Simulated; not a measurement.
# NiPt3: one candidate of a structure search, part 2 of 2

Where does this trial cell of NiPt3 go when cell and atoms are let free?

DFT PBE, scalar-relativistic, plane waves, PAW. Earlier steps stand in the parts before.

**4. Full relaxation**

The end of the coarse run is made exact in the group found at a tolerance of 0.06 Å and reduced to its primitive cell. The moments had died out, so spin is switched off.

input.yaml

```yaml
crystal:
  lattice:
    - [-2.5666491026, 2.5666491026, 2.5666491026]
    - [2.5666491026, -2.5666491026, 2.5666491026]
    - [2.5666491026, 2.5666491026, -2.5666491026]
  atoms:
    - { symbol: Ni, position: [0.0, 0.0, 0.0] }
    - { symbol: Pt, position: [0.0, 0.5, 0.5] }
    - { symbol: Pt, position: [0.5, 0.0, 0.5] }
    - { symbol: Pt, position: [0.5, 0.5, 0.0] }
basis:
  ecutwfc: 420
kpoints:
  mp_grid: { grid: [12, 12, 12] }
hamiltonian:
  xc: pbe
scf:
  occupations: { method: gaussian, width: 0.1 }
output:
  forces: true
  stress: true
  eigenvalues: true
  write_density: true
  write_potential: true
  elf: true
  volumetric_format: npy
relax:
  adjacent_minimum: "off"
  f_tol: 0.01
  max_steps: 80
  cell: { stress_tol: 0.05 }
```

On the command line:

```
$ dft run input.yaml --threads 1 --pin off --max-ram 2560MiB --backend cpu --events-out ev --progress --plain --runs-dir out
```

The log of the run, shortened:

```text
Warning: RAYON_NUM_THREADS=1 ignored (pool sized by the plan → 1); use --threads N
[...]
Pseudopotentials: kind: paw
Pseudopotential: Ni, paw, valence charge 18, recommended cutoff 420 eV (normal), Ni.paw
Pseudopotential: Pt, paw, valence charge 18, recommended cutoff 420 eV (normal), Pt.paw
Functional definition: PBE
[...]
Crystal: 4 atoms, lattice volume = 67.633 Å³
Basis set: ecut = 420 eV, 1289 PW (Γ), exchange–correlation on 60×60×60 points (8 copies of the dense FFT grid, shifted against one another)
Bands: 44, of which v1, the nominal top of the filled ones, is band 36 counted from 1 (35 counted from 0)
Symmetry: 48 space group operations
Space group: Im-3m (ITA 229), of the structure as read, at distance tolerance 4.1e-5 Å
k-points: 72 of 1728
[...]
SCF iter   1: F=—  HF=-43406.691307 eV  |F-HF|=—  |Δ(HF+E_count)|=         —  Δρ=1.20e-2  dr2=7.11e-2  ethr=1.77e-3  ⟨swp⟩=5.7  Hψ=10963  notcnv=0  defer=48
[...]
--- Stress (GPa, compression-positive) ---
       -0.001216       0.000000      -0.000000
        0.000000      -0.001216      -0.000000
        0.000000      -0.000000      -0.001216
  P = ⅓ Tr σ = -0.0012 GPa (-0.012 kbar)
--- Band table (eV; the first three rows and the last of 72) ---
[...]
--- Relaxed structure (3 steps of the walk, 3 accepted, 1 SCFs on fresh bases) ---
  F+E_penalty+E_count = -43406.68856512 eV   max|allowed force component| = 1.458e-29 eV/Å   (the final SCF, on the basis selected at the relaxed cell)
  cell:  # Å, volume = 67.7147 Å³
    - [-2.5676808247236558, 2.5676808247236558, 2.5676808247236558]
    - [2.5676808247236558, -2.5676808247236558, 2.5676808247236558]
    - [2.5676808247236558, 2.5676808247236558, -2.5676808247236558]
  atoms:
    - { symbol: Ni, position: [1.083904805885267e-37, -1.7098216667299182e-37, -1.5418927531296447e-37] }
    - { symbol: Pt, position: [1.0233988050952879e-34, 0.5, 0.5] }
    - { symbol: Pt, position: [0.5, 1.260764611353348e-34, 0.5] }
    - { symbol: Pt, position: [0.5, 0.5, 1.970682085276192e-34] }
```

It took 44 s on 1 thread of Intel Xeon Platinum 8259CL at 2.50GHz (Skylake/Cascade Lake), shared host; peak memory 0.52 GiB.

Step by step:

| step | energy from step 1 (eV/cell) | largest force component (eV/Å) | pressure (GPa) | volume (Å³) |
| --- | --- | --- | --- | --- |
| 1 | 0.0000 | 0.0000 | 0.21 | 67.63 |
| 2 | 0.0000 | 0.0000 | -0.14 | 67.77 |
| 3 | 0.0000 | 0.0000 | 0.00 | 67.71 |
| 4 | -0.0001 | 0.0000 | 0.00 | 67.71 |

Step 1 is the start. Step 4 repeats the geometry before it on a plane-wave basis chosen anew for that cell, so its energy need not be comparable with the rows above.

Lengths and angles in the start's conventional setting:

|  | before | after | change |
| --- | --- | --- | --- |
| a (Å) | 5.133 | 5.135 | 0.0 % |
| b (Å) | 5.133 | 5.135 | 0.0 % |
| c (Å) | 5.133 | 5.135 | 0.0 % |
| volume (Å³/atom) | 16.91 | 16.93 | +0.1 % |
| shortest distance (Å) | 2.567 | 2.568 | 0.0 % |
| space group (0.01 Å) | Im-3m | Im-3m | same |

The run keeps the 48 symmetry operations of the start, so it could not have lowered the symmetry.

Axes a, b and c in the maps are those of this run's conventional cell (a, b, c = 5.135, 5.135, 5.135 Å).

Density in a lattice plane of the grid's cell (edges 5.14 and 5.14 Å, at 0.000 of the third edge), which holds Ni and Pt.

Ten even steps from ' ' (0.15 e/Å³) to '@' (60.78 e/Å³):
```
++--..              ..........              ..--
....                    ..                    ..
                                                
                                                
                                                
                                                
                                                
..                      ..                      
......              ..........              ....
......              ..........              ....
......              ..........              ....
..                      ..                      
                                                
                                                
                                                
                                                
                                                
....                    ..                    ..
++--..              ..........              ..--
@@**::              ..........              ::**
```
Columns run along the first of these edges and rows up along the second, over one cell in 24 and 20 even steps from the bottom left corner. Atoms in the plane (fractional): Ni at (0.00, 0.00), Pt at (0.50, 0.00), Pt at (0.50, 0.50), Pt at (0.00, 0.50).

ELF in the same plane.

Ten even steps from '0' (0.15) to '9' (0.73):
```
763100224689998642200136
322000123577777532100022
000000112344444321100000
000000001222222210000000
222100001122222110000122
222211011122222111011222
554321112344444321112345
777532223577777532223577
888632223689998632223688
998632223689998632223689
888632223689998632223688
777532223577777532223577
554321112344444321112345
222211011122222111011222
222100001122222110000122
000000001222222210000000
000000112344444321100000
322000123577777532100022
763100224689998642200136
984100224688988642200148
```
Columns run along the first of these edges and rows up along the second, over one cell in 24 and 20 even steps from the bottom left corner. Atoms in the plane (fractional): Ni at (0.00, 0.00), Pt at (0.50, 0.00), Pt at (0.50, 0.50), Pt at (0.00, 0.50).

Both are smooth fields of the valence electrons: close to the nuclei they are not physical.

**5. Summary of results**

This closing draws on all 2 parts. Changes of volume or cell count from the first structure of part 1.

| quantity | value |
| --- | --- |
| symmetry at the end (tolerance 0.05 Å) | space group Im-3m (No. 229) |
| conventional cell | a = 5.135 Å, b = 5.135 Å, c = 5.135 Å, α = 90.00°, β = 90.00°, γ = 90.00° |
| volume | 16.93 Å³/atom |
| energy over the elements | +0.53 eV/atom |
| gap on the mesh | none (metal) |

The space group Im-3m (No. 229) is kept, and the volume per atom grows by 9.9 % from the first guess. The formation energy is positive, so the separate elements lie lower. No finished test with a distortion of lower symmetry is shown, so the end may be a saddle point. Spin-orbit coupling is left out for Pt. A spin-polarised run here lost its starting moments, which speaks against magnetism, though one start doesn't rule it out. Other magnetic orders were not searched.
